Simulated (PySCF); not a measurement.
# From one method to the next for SbS⁺

What do other methods print for SbS⁺?

The runs use PySCF 2.14.0; each script names its method and basis.

7 further runs of the same task are left out: 1 for a known fault of the program, 6 that didn't finish.

**1. The system as given**

SbS⁺: 2 atoms, charge 1, spin multiplicity 1.

Bond lengths: Sb1–S2 2.205 Å.

**2. Base script**

input.py

```python
from pyscf import gto, scf, mp

mol = gto.M(
    atom='Sb 0 0 0; S 0 0 2.205',
    basis='def2-svpd',
    ecp={'Sb': 'def2-svpd'},
    charge=1,
    spin=0,
    symmetry=True,
    verbose=4,
)
mf = scf.RHF(mol)
mf.kernel()
mp.MP2(mf, frozen=9).kernel()
mf.dip_moment()
print('orbital energies (hartree):', mf.mo_energy[..., max(0, mol.nelec[1]-3):mol.nelec[0]+3].round(4))
```

The run is started by

```bash
python input.py
```

The program printed:

```text
PySCF version 2.14.0

[INPUT] verbose = 4
[INPUT] num. atoms = 2
[INPUT] num. electrons = 38
[INPUT] charge = 1
[INPUT] spin (= nelec alpha-beta = 2S) = 0
[INPUT] symmetry True subgroup None
[INPUT] Mole.unit = angstrom
[INPUT] Symbol           X                Y                Z      unit          X                Y                Z       unit  Magmom
[INPUT]  1 Sb     0.000000000000   0.000000000000   0.000000000000 AA    0.000000000000   0.000000000000   0.000000000000 Bohr   0.0
[INPUT]  2 S      0.000000000000   0.000000000000   2.205000000000 AA    0.000000000000   0.000000000000   4.166846104666 Bohr   0.0

nuclear repulsion = 88.3161966524082
point group symmetry = Coov
symmetry origin: [0.         0.         0.99506773]
symmetry axis x: [1. 0. 0.]
symmetry axis y: [0. 1. 0.]
symmetry axis z: [0. 0. 1.]
num. orbitals of irrep A1 = 23
num. orbitals of irrep E1x = 13
num. orbitals of irrep E1y = 13
num. orbitals of irrep E2x = 5
num. orbitals of irrep E2y = 5
number of shells = 23
number of NR pGTOs = 112
number of NR cGTOs = 59
basis = def2-svpd
ecp = {'Sb': 'def2-svpd'}

******** <class 'pyscf.scf.hf_symm.SymAdaptedRHF'> ********
method = SymAdaptedRHF
initial guess = minao
damping factor = 0
level_shift factor = 0
DIIS = <class 'pyscf.scf.diis.CDIIS'>
diis_start_cycle = 1
diis_space = 8
diis_damp = 0
SCF conv_tol = 1e-09
SCF conv_tol_grad = None
SCF max_cycles = 50
direct_scf = True
direct_scf_tol = 1e-13
Freeze 0 electrons in irreps []
    38 free electrons in irreps A1 E1x E1y E2x E2y
Set gradient conv threshold to 3.16228e-05
Initial guess from minao.
init E= -610.632014376888
HOMO (A1) = -0.854501627570059  LUMO (E1y) = -0.617446920589694  gap/eV = 6.45059
cycle= 1 E= -634.716719285995  delta_E= -24.1  |g|= 2.28  |ddm|= 9.52
HOMO (A1) = -0.416282381795746  LUMO (A1) = -0.235285191239103  gap/eV = 4.92518
cycle= 2 E= -634.864010911142  delta_E= -0.147  |g|= 2.13  |ddm|= 5.78
HOMO (E1y) = -0.518078083012172  LUMO (E1y) = -0.262621861798088  gap/eV = 6.95132
cycle= 3 E= -636.379576910431  delta_E= -1.52  |g|= 0.163  |ddm|= 2.74
HOMO (E1y) = -0.619913526633607  LUMO (E1y) = -0.260252824401812  gap/eV = 9.78687
cycle= 4 E= -636.390022685459  delta_E= -0.0104  |g|= 0.0875  |ddm|= 0.408
HOMO (E1y) = -0.609851358034202  LUMO (E1y) = -0.256813846350673  gap/eV = 9.60664
cycle= 5 E= -636.393224317601  delta_E= -0.0032  |g|= 0.0202  |ddm|= 0.15
HOMO (E1y) = -0.610807633369541  LUMO (E1y) = -0.256740832752993  gap/eV = 9.63465
cycle= 6 E= -636.393610302033  delta_E= -0.000386  |g|= 0.00599  |ddm|= 0.078
HOMO (E1y) = -0.610341462319995  LUMO (E1y) = -0.256184126698871  gap/eV = 9.63711
cycle= 7 E= -636.393658549323  delta_E= -4.82e-05  |g|= 0.00276  |ddm|= 0.0244
HOMO (E1y) = -0.610690545697835  LUMO (E1y) = -0.256382768376416  gap/eV = 9.64121
cycle= 8 E= -636.393669133035  delta_E= -1.06e-05  |g|= 0.000982  |ddm|= 0.0136
HOMO (E1y) = -0.61054423068787  LUMO (E1y) = -0.256379392605047  gap/eV = 9.63732
cycle= 9 E= -636.393669922392  delta_E= -7.89e-07  |g|= 9.2e-05  |ddm|= 0.0041
HOMO (E1y) = -0.610555659982578  LUMO (E1y) = -0.256385827213451  gap/eV = 9.63745
cycle= 10 E= -636.393669930691  delta_E= -8.3e-09  |g|= 1.89e-05  |ddm|= 0.000316
HOMO (E1y) = -0.610555171615355  LUMO (E1y) = -0.256387603536057  gap/eV = 9.63739
cycle= 11 E= -636.393669931011  delta_E= -3.2e-10  |g|= 2.08e-06  |ddm|= 5.84e-05
HOMO (E1y) = -0.610555065888482  LUMO (E1y) = -0.25638767244715  gap/eV = 9.63739
Extra cycle  E= -636.393669931014  delta_E= -2.84e-12  |g|= 7.36e-07  |ddm|= 6.78e-06
converged SCF energy = -636.393669931014

******** <class 'pyscf.mp.mp2.RMP2'> ********
nocc = 10, nmo = 50
frozen orbitals 9
E(RMP2) = -636.644133495151  E_corr = -0.250463564136861
E(SCS-RMP2) = -636.634914108135  E_corr = -0.241244177120548
E_corr(same-spin) = -0.0684370382811752
E_corr(oppo-spin) = -0.182026525855686

WARN: System has nonzero charge 1; the dipole moment is origin-dependent.
Location of origin: [0. 0. 0.]

Dipole moment(X, Y, Z, Debye):  0.00000,  0.00000,  0.10899
orbital energies (hartree): [-0.652  -0.6106 -0.6106 -0.2564 -0.2564 -0.1136]
```

Wall time 0.98 s (1 thread, shared host).

In short: E(SCF) = -636.393670 Eh, 11 cycles, E(MP2) − E(SCF) = -0.25046 Eh.

The bond length is a typed value, not an optimised one. The dipole of an ion depends on the origin.

(Continued in part 2 of 3.)
